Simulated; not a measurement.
# C2H8OSi: the cost of one run

Computed with an electronic-structure code, Gaussian basis. Level: PBE0-D4, def2-SVP first, then def2-TZVP.

116 further runs of the same task are left out: 2 that didn't finish, 114 set aside as unsound or not needed.

**1. Starting geometry**

The guess: 12 atoms, charge 0, spin multiplicity 1.

Atoms are counted from 1 here; the program's logs count them from 0.

Bond lengths: Si1–C3 1.809 Å, Si1–H5 1.463 Å, Si1–C6 1.901 Å, O2–H4 1.144 Å, O2–H7 0.958 Å, C3–H8 1.088 Å, C3–H9 1.089 Å, C6–H10 1.087 Å, C6–H11 1.086 Å, C6–H12 1.086 Å. Angles: C3–Si1–H5 133.5°, C3–Si1–C6 118.3°, H5–Si1–C6 108.0°, H4–O2–H7 112.6°, Si1–C3–H8 116.3°, Si1–C3–H9 117.7°, H8–C3–H9 108.3°, Si1–C6–H10 112.1°, Si1–C6–H11 111.1°, Si1–C6–H12 110.9°, H10–C6–H11 107.8°, H10–C6–H12 107.5°, H11–C6–H12 107.3°.

Geometry (Å):

```
Si   -0.4576    0.1824   -0.5920
O     0.5323    1.6196    0.6799
C     1.2554    0.0056   -1.1456
H     1.3359    1.0558    0.0931
H    -1.5665    1.0422   -1.0072
C    -1.1169   -1.0393    0.7063
H     0.5892    1.4658    1.6239
H     1.5343    0.5674   -2.0347
H     1.6543   -1.0031   -1.2403
H    -1.6237   -0.5335    1.5248
H    -0.3109   -1.6313    1.1310
H    -1.8258   -1.7318    0.2609
```

Distances that are to change: O2–H4 1.14 Å, Si1–O2 2.16 Å, C3–H4 1.63 Å.

**2. Constrained relaxation of the guess**

File hold/in.yaml:

```yaml
crystal:
  periodic: [false, false, false]
  atoms:
    - {symbol: Si, position_ang: [-0.457600, 0.182400, -0.592000]}
    - {symbol: O, position_ang: [0.532300, 1.619600, 0.679900]}
    - {symbol: C, position_ang: [1.255400, 0.005600, -1.145600]}
    - {symbol: H, position_ang: [1.335900, 1.055800, 0.093100]}
    - {symbol: H, position_ang: [-1.566500, 1.042200, -1.007200]}
    - {symbol: C, position_ang: [-1.116900, -1.039300, 0.706300]}
    - {symbol: H, position_ang: [0.589200, 1.465800, 1.623900]}
    - {symbol: H, position_ang: [1.534300, 0.567400, -2.034700]}
    - {symbol: H, position_ang: [1.654300, -1.003100, -1.240300]}
    - {symbol: H, position_ang: [-1.623700, -0.533500, 1.524800]}
    - {symbol: H, position_ang: [-0.310900, -1.631300, 1.131000]}
    - {symbol: H, position_ang: [-1.825800, -1.731800, 0.260900]}
basis:
  gaussian: {orbitals: def2-SVP}
hamiltonian: {xc: pbe0, dispersion: d4}
relax: {f_tol: 0.04, max_steps: 150, escape_saddle: false, constraints: [{distance: [1, 3]}, {distance: [0, 1]}, {distance: [2, 3]}]}
```

On the command line:

```sh
$ dft run in.yaml --threads 4 --pin off --events-out ev --progress --plain --max-ram 9574MiB
```

**Question.** How long does this run take on 4 threads of AMD EPYC, shared host, and how much memory does it need?

About 56 s, with a peak of 0.21 GiB.
